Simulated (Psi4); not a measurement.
**C6H10O2 (methylacetylacetone): PBE/def2-TZVP (density fitting)**

What is the vertical ionisation energy of C6H10O2 (methylacetylacetone) at PBE/def2-TZVP (density fitting)? The job is set up through a Python script.

The calculation is run with Psi4 1.11.

**1. The molecule**

C6H10O2: 18 atoms, total charge 0, spin state singlet. As SMILES, `CC(=O)C(C)C(C)=O`. Geometry: relaxed at PBE0-D4/def2-TZVP. This is one conformer, not always the lowest.

Some bond lengths: C1–C2 1.500 Å, C2–O3 1.206 Å, C2–C4 1.531 Å, C4–C5 1.518 Å, C4–C6 1.531 Å, C6–C7 1.498 Å, C6–O8 1.205 Å, C1–H9 1.093 Å, C1–H10 1.088 Å, C1–H11 1.093 Å, C4–H12 1.093 Å, C5–H13 1.092 Å, C5–H14 1.092 Å, C5–H15 1.090 Å, C7–H16 1.088 Å, C7–H17 1.093 Å. Some angles: C1–C2–O3 122.5°, C1–C2–C4 117.2°, O3–C2–C4 120.2°, C2–C4–C5 114.5°, C2–C4–C6 105.2°, C5–C4–C6 111.7°, C4–C6–C7 115.8°, C4–C6–O8 121.0°, C7–C6–O8 123.2°, C2–C1–H9 110.2°.

**2. A single-point energy at PBE/def2-TZVP (density fitting)**

calc.py

```python
import psi4

psi4.set_memory('2200 MB')
psi4.set_num_threads(1)
psi4.set_output_file('psi4.out', False)

geom = psi4.geometry("""
0 1
C     -2.064270    -0.548380     0.405820
C     -0.660470    -0.569390     0.933390
O     -0.283020    -1.383580     1.738680
C      0.316680     0.461920     0.363990
C     -0.301010     1.815310     0.062890
C      0.897850    -0.188120    -0.894740
C      2.063670    -1.103420    -0.677690
O      0.414150     0.017210    -1.979130
H     -2.057240    -0.510230    -0.686790
H     -2.599020    -1.428940     0.755840
H     -2.580110     0.351950     0.750390
H      1.115010     0.538790     1.105930
H      0.473010     2.519890    -0.246760
H     -0.797050     2.226010     0.944540
H     -1.021600     1.745290    -0.751330
H      2.276980    -1.669410    -1.582530
H      1.867290    -1.770710     0.165460
H      2.939140    -0.504170    -0.407970
symmetry c1
no_reorient
no_com
""")

psi4.set_options({
    'basis': 'def2-TZVP',
    'puream': True,
    'e_convergence': 1e-09,
    'd_convergence': 1e-08,
    'scf_type': 'df',
    'dft_radial_points': 99,
    'dft_spherical_points': 590,
})

e_tot, wfn = psi4.energy("pbe", return_wfn=True)
print(f'total energy {e_tot:.8f} hartree = {e_tot * 27.211386:.5f} eV')
```

Run with:

```
$ python calc.py
```

psi4.out:

```text
Psi4 1.11 release

   => Loading Basis Set <=

    Name: DEF2-TZVP
    Role: ORBITAL
    Keyword: BASIS

         ---------------------------------------------------------
                                   SCF
                              RKS Reference
                        1 Threads,   2098 MiB Core
         ---------------------------------------------------------

  ==> Geometry <==

    Molecular point group: c1
    Full point group: C1

    Geometry (in Angstrom), charge = 0, multiplicity = 1:

       Center              X                  Y                   Z               Mass
    ------------   -----------------  -----------------  -----------------  -----------------
         C           -2.064270000000    -0.548380000000     0.405820000000    12.000000000000
         C           -0.660470000000    -0.569390000000     0.933390000000    12.000000000000
         O           -0.283020000000    -1.383580000000     1.738680000000    15.994914619570
         C            0.316680000000     0.461920000000     0.363990000000    12.000000000000
         C           -0.301010000000     1.815310000000     0.062890000000    12.000000000000
         C            0.897850000000    -0.188120000000    -0.894740000000    12.000000000000
         C            2.063670000000    -1.103420000000    -0.677690000000    12.000000000000
         O            0.414150000000     0.017210000000    -1.979130000000    15.994914619570
         H           -2.057240000000    -0.510230000000    -0.686790000000     1.007825032230
         H           -2.599020000000    -1.428940000000     0.755840000000     1.007825032230
         H           -2.580110000000     0.351950000000     0.750390000000     1.007825032230
         H            1.115010000000     0.538790000000     1.105930000000     1.007825032230
         H            0.473010000000     2.519890000000    -0.246760000000     1.007825032230
         H           -0.797050000000     2.226010000000     0.944540000000     1.007825032230
         H           -1.021600000000     1.745290000000    -0.751330000000     1.007825032230
         H            2.276980000000    -1.669410000000    -1.582530000000     1.007825032230
         H            1.867290000000    -1.770710000000     0.165460000000     1.007825032230
         H            2.939140000000    -0.504170000000    -0.407970000000     1.007825032230

  Running in c1 symmetry.

  Rotational constants: A =      0.08323  B =      0.05833  C =      0.04629 [cm^-1]
  Rotational constants: A =   2495.13936  B =   1748.72269  C =   1387.88905 [MHz]
  Nuclear repulsion =  383.779186210406749

  Charge       = 0
  Multiplicity = 1
  Electrons    = 62
  Nalpha       = 31
  Nbeta        = 31

  ==> Algorithm <==

  SCF Algorithm Type is DF.
  DIIS enabled.
  MOM disabled.
  Fractional occupation disabled.
  Guess Type is SAD.
  Energy threshold   = 1.00e-09
  Density threshold  = 1.00e-08
  Integral threshold = 1.00e-12

  ==> Primary Basis <==

  Basis Set: DEF2-TZVP
    Blend: DEF2-TZVP
    Number of shells: 128
    Number of basis functions: 308
    Number of Cartesian functions: 348
    Spherical Harmonics?: true
    Max angular momentum: 3

  ==> DFT Potential <==

   => LibXC <=

    Version 7.1.2

   => Composite Functional: PBE <=

    PBE GGA Exchange-Correlation Functional

    Deriv               =              1
    GGA                 =           TRUE
    Meta                =          FALSE

    Exchange Hybrid     =          FALSE
    MP2 Hybrid          =          FALSE

   => Exchange Functionals <=

    1.0000     XC_GGA_X_PBE

   => Correlation Functionals <=

    1.0000     XC_GGA_C_PBE

   => LibXC Density Thresholds  <==

    XC_GGA_C_PBE:  1.00E-12
    XC_GGA_X_PBE:  1.00E-15

   => Molecular Quadrature <=

    Radial Scheme          =       TREUTLER
    Pruning Scheme         =           NONE
    Nuclear Scheme         =       TREUTLER

    Blocking Scheme        =         OCTREE
    BS radius alpha        =              1
    Pruning alpha          =              1
    Radial Points          =             99
    Spherical Points       =            590
    Total Points           =         972421
    Total Blocks           =           6618
    Max Points             =            256
    Max Functions          =            293
    Weights Tolerance      =       1.00E-15

   => Loading Basis Set <=

    Name: (DEF2-TZVP AUX)
    Role: JKFIT
    Keyword: DF_BASIS_SCF

  ==> Integral Setup <==

  DFHelper Memory: AOs need 0.554 GiB; user supplied 0.554 GiB.
  SCF_SUBTYPE=INCORE selected. In-core MEM_DF algorithm will be used.
  Using in-core AOs.

  ==> MemDFJK: Density-Fitted J/K Matrices <==

    J tasked:                   Yes
    K tasked:                    No
    wK tasked:                   No
    Memory [MiB]:               566
    Algorithm:                 Core
    Schwarz Cutoff:           1E-12
    Mask sparsity (%):       4.4991
    Fitting Condition:        1E-10

   => Auxiliary Basis Set <=

  Basis Set: (DEF2-TZVP AUX)
    Blend: DEF2-UNIVERSAL-JKFIT
    Number of shells: 260
    Number of basis functions: 784
    Number of Cartesian functions: 920
    Spherical Harmonics?: true
    Max angular momentum: 4

  Cached 16.7% of DFT collocation blocks in 0.972 [GiB].

  Minimum eigenvalue in the overlap matrix is 1.6868603708E-04.
  Reciprocal condition number of the overlap matrix is 1.6815292158E-05.
    Using symmetric orthogonalization.

  ==> Pre-Iterations <==

  SCF Guess: Superposition of Atomic Densities via on-the-fly atomic UHF (no occupation information).

   -------------------------
    Irrep   Nso     Nmo
   -------------------------
     A        308     308
   -------------------------
    Total     308     308
   -------------------------

  ==> Iterations <==

                           Total Energy        Delta E     RMS |[F,P]|

   @DF-RKS iter SAD:  -383.99076908767728   -3.83991e+02   0.00000e+00
   @DF-RKS iter   1:  -383.81973507876052    1.71034e-01   4.63618e-03 ADIIS/DIIS
   @DF-RKS iter   2:  -382.71370112458862    1.10603e+00   6.24952e-03 ADIIS/DIIS
   @DF-RKS iter   3:  -384.75792217891660   -2.04422e+00   6.99134e-04 ADIIS/DIIS
   @DF-RKS iter   4:  -384.76304417286394   -5.12199e-03   6.97114e-04 ADIIS/DIIS
   @DF-RKS iter   5:  -384.77988967104125   -1.68455e-02   2.99485e-04 ADIIS/DIIS
   @DF-RKS iter   6:  -384.78299304470153   -3.10337e-03   6.54730e-05 DIIS
   @DF-RKS iter   7:  -384.78315837438083   -1.65330e-04   1.21274e-05 DIIS
   @DF-RKS iter   8:  -384.78316326145364   -4.88707e-06   7.15037e-06 DIIS
   @DF-RKS iter   9:  -384.78316489695152   -1.63550e-06   3.57721e-06 DIIS
   @DF-RKS iter  10:  -384.78316531479794   -4.17846e-07   9.51728e-07 DIIS
   @DF-RKS iter  11:  -384.78316534957594   -3.47780e-08   1.99118e-07 DIIS
   @DF-RKS iter  12:  -384.78316535159729   -2.02135e-09   4.47267e-08 DIIS
   @DF-RKS iter  13:  -384.78316535168329   -8.60041e-11   1.62132e-08 DIIS
   @DF-RKS iter  14:  -384.78316535169563   -1.23350e-11   4.45725e-09 DIIS
  Energy and wave function converged.

  ==> Post-Iterations <==

   Electrons on quadrature grid:
      Ntotal   =   62.0000026052 ; deviation = 2.605e-06

    Orbital Energies [Eh]
    ---------------------

    Doubly Occupied:

       1A    -18.749445     2A    -18.747677     3A     -9.977969
       4A     -9.977633     5A     -9.907905     6A     -9.890189
       7A     -9.889490     8A     -9.886885     9A     -0.973746
      10A     -0.967689    11A     -0.746199    12A     -0.689576
      13A     -0.670731    14A     -0.602547    15A     -0.511987
      16A     -0.471570    17A     -0.444002    18A     -0.435000
      19A     -0.418551    20A     -0.399352    21A     -0.391034
      22A     -0.389475    23A     -0.370924    24A     -0.359990
      25A     -0.346164    26A     -0.338317    27A     -0.333845
      28A     -0.324329    29A     -0.318781    30A     -0.224761
      31A     -0.210321

    Virtual:

      32A     -0.086872    33A     -0.037957    34A      0.006071
      35A      0.032527    36A      0.051239    37A      0.067517
      38A      0.070578    39A      0.080530    40A      0.086076
      41A      0.096184    42A      0.098748    43A      0.108821
      44A      0.114039    45A      0.126171    46A      0.135437
      47A      0.141511    48A      0.160486    49A      0.167735
      50A      0.189765    51A      0.190737    52A      0.210589
      53A      0.224599    54A      0.231723    55A      0.252042
      56A      0.255589    57A      0.279663    58A      0.294337
      59A      0.309736    60A      0.330375    61A      0.346384
      62A      0.350237    63A      0.351086    64A      0.355805
      65A      0.369346    66A      0.371711    67A      0.382150
      68A      0.382671    69A      0.396096    70A      0.402809
      71A      0.408536    72A      0.408845    73A      0.421466
      74A      0.427764    75A      0.436127    76A      0.441908
      77A      0.444479    78A      0.458922    79A      0.478598
      80A      0.490411    81A      0.500005    82A      0.524953
      83A      0.553562    84A      0.561269    85A      0.574094
      86A      0.598136    87A      0.612216    88A      0.621784
      89A      0.641078    90A      0.678456    91A      0.707672
      92A      0.710882    93A      0.744721    94A      0.765864
      95A      0.793561    96A      0.801258    97A      0.813834
      98A      0.830648    99A      0.867148   100A      0.876489
     101A      0.898581   102A      0.907792   103A      0.927052
     104A      0.932538   105A      0.956856   106A      0.962646
     107A      0.995860   108A      0.999509   109A      1.014249
     110A      1.035474   111A      1.045444   112A      1.075660
     113A      1.077953   114A      1.107824   115A      1.142817
     116A      1.176051   117A      1.181030   118A      1.211949
     119A      1.252591   120A      1.266703   121A      1.338184
     122A      1.354245   123A      1.372920   124A      1.394397
     125A      1.410628   126A      1.421531   127A      1.434187
     128A      1.451302   129A      1.456860   130A      1.469895
     131A      1.480320   132A      1.490678   133A      1.502033
     134A      1.506440   135A      1.522128   136A      1.545908
     137A      1.548713   138A      1.560478   139A      1.575524
     140A      1.594342   141A      1.623861   142A      1.636031
     143A      1.653672   144A      1.698791   145A      1.744454
     146A      1.762241   147A      1.798733   148A      1.814583
     149A      1.840605   150A      1.847396   151A      1.865906
     152A      1.912497   153A      1.940436   154A      1.946931
     155A      1.973138   156A      1.984085   157A      2.007064
     158A      2.012344   159A      2.020539   160A      2.047097
     161A      2.077513   162A      2.102856   163A      2.107356
     164A      2.142391   165A      2.144902   166A      2.171880
     167A      2.216969   168A      2.226661   169A      2.246708
     170A      2.264897   171A      2.283216   172A      2.296576
     173A      2.307497   174A      2.322013   175A      2.333140
     176A      2.371130   177A      2.376587   178A      2.392495
     179A      2.406959   180A      2.443374   181A      2.459113
     182A      2.462936   183A      2.483643   184A      2.491764
     185A      2.497014   186A      2.535539   187A      2.548414
     188A      2.552064   189A      2.588700   190A      2.621287
     191A      2.655071   192A      2.669004   193A      2.681751
     194A      2.694174   195A      2.726339   196A      2.732611
     197A      2.749588   198A      2.799741   199A      2.845729
     200A      2.874183   201A      2.886980   202A      2.909841
     203A      2.916513   204A      2.938959   205A      2.944327
     206A      2.959395   207A      2.980966   208A      2.993768
     209A      3.021744   210A      3.025242   211A      3.040047
     212A      3.052529   213A      3.063660   214A      3.084281
     215A      3.110172   216A      3.136159   217A      3.153163
     218A      3.178463   219A      3.181440   220A      3.197289
     221A      3.216884   222A      3.222844   223A      3.229635
     224A      3.258909   225A      3.280971   226A      3.301801
     227A      3.315485   228A      3.334328   229A      3.343187
     230A      3.356317   231A      3.378077   232A      3.392551
     233A      3.411271   234A      3.432718   235A      3.461810
     236A      3.494976   237A      3.502470   238A      3.521728
     239A      3.577971   240A      3.612653   241A      3.632284
     242A      3.681875   243A      3.696813   244A      3.724341
     245A      3.750766   246A      3.769170   247A      3.793397
     248A      3.803184   249A      3.838977   250A      3.871247
     251A      3.899065   252A      3.912257   253A      3.933654
     254A      3.979703   255A      4.003753   256A      4.017675
     257A      4.081071   258A      4.160755   259A      4.221509
     260A      4.234184   261A      4.264158   262A      4.288865
     263A      4.297775   264A      4.321340   265A      4.349817
     266A      4.373506   267A      4.401994   268A      4.475546
     269A      4.501619   270A      4.618092   271A      4.633473
     272A      4.677426   273A      4.732806   274A      4.750655
     275A      4.809507   276A      4.841680   277A      5.067209
     278A      5.078076   279A      5.081927   280A      5.090638
     281A      5.476438   282A      5.501026   283A      5.573231
     284A      5.587416   285A      6.026114   286A      6.036840
     287A      6.209522   288A      6.234288   289A      6.261013
     290A      6.268243   291A      6.403755   292A      6.412988
     293A      6.432966   294A      6.443818   295A      6.685189
     296A      6.713805   297A      6.875786   298A      6.885303
     299A      6.946588   300A      6.958653   301A     22.073039
     302A     22.096334   303A     22.155159   304A     22.367224
     305A     22.757872   306A     22.930594   307A     43.481985
     308A     43.561323

    Final Occupation by Irrep:
              A
    DOCC [    31 ]
    NA   [    31 ]
    NB   [    31 ]

  @DF-RKS Final Energy:  -384.78316535169563

   => Energetics <=

    Nuclear Repulsion Energy =            383.7791862104067491
    One-Electron Energy =               -1283.2920722380813459
    Two-Electron Energy =                 567.7599722892073260
    DFT Exchange-Correlation Energy =     -53.0302516132283870
    Empirical Dispersion Energy =           0.0000000000000000
    VV10 Nonlocal Energy =                  0.0000000000000000
    Total Energy =                       -384.7831653516956294

Computation Completed

Properties will be evaluated at   0.000000,   0.000000,   0.000000 [a0]

Properties computed using the SCF density matrix

 Multipole Moments:

 ------------------------------------------------------------------------------------
     Multipole            Electronic (a.u.)      Nuclear  (a.u.)        Total (a.u.)
 ------------------------------------------------------------------------------------

 L = 1.  Multiply by 2.5417464519 to convert [e a0] to [Debye]
 Dipole X            :         -4.0493323            4.1198864            0.0705541
 Dipole Y            :         19.8382320          -19.3223929            0.5158391
 Dipole Z            :          1.5255669           -1.3508896            0.1746773
 Magnitude           :                                                    0.5491630

 ------------------------------------------------------------------------------------

	total time  =        413 seconds =       6.88 minutes
```

The script printed:

```text
total energy -384.78316535 hartree = -10470.48324 eV
```

Run time: 6.9 min. Hardware: 1 thread of Intel Xeon Platinum 8259CL at 2.50GHz (Skylake/Cascade Lake), shared host; peak memory 1.9 GiB.

[end of part 1 of 2]
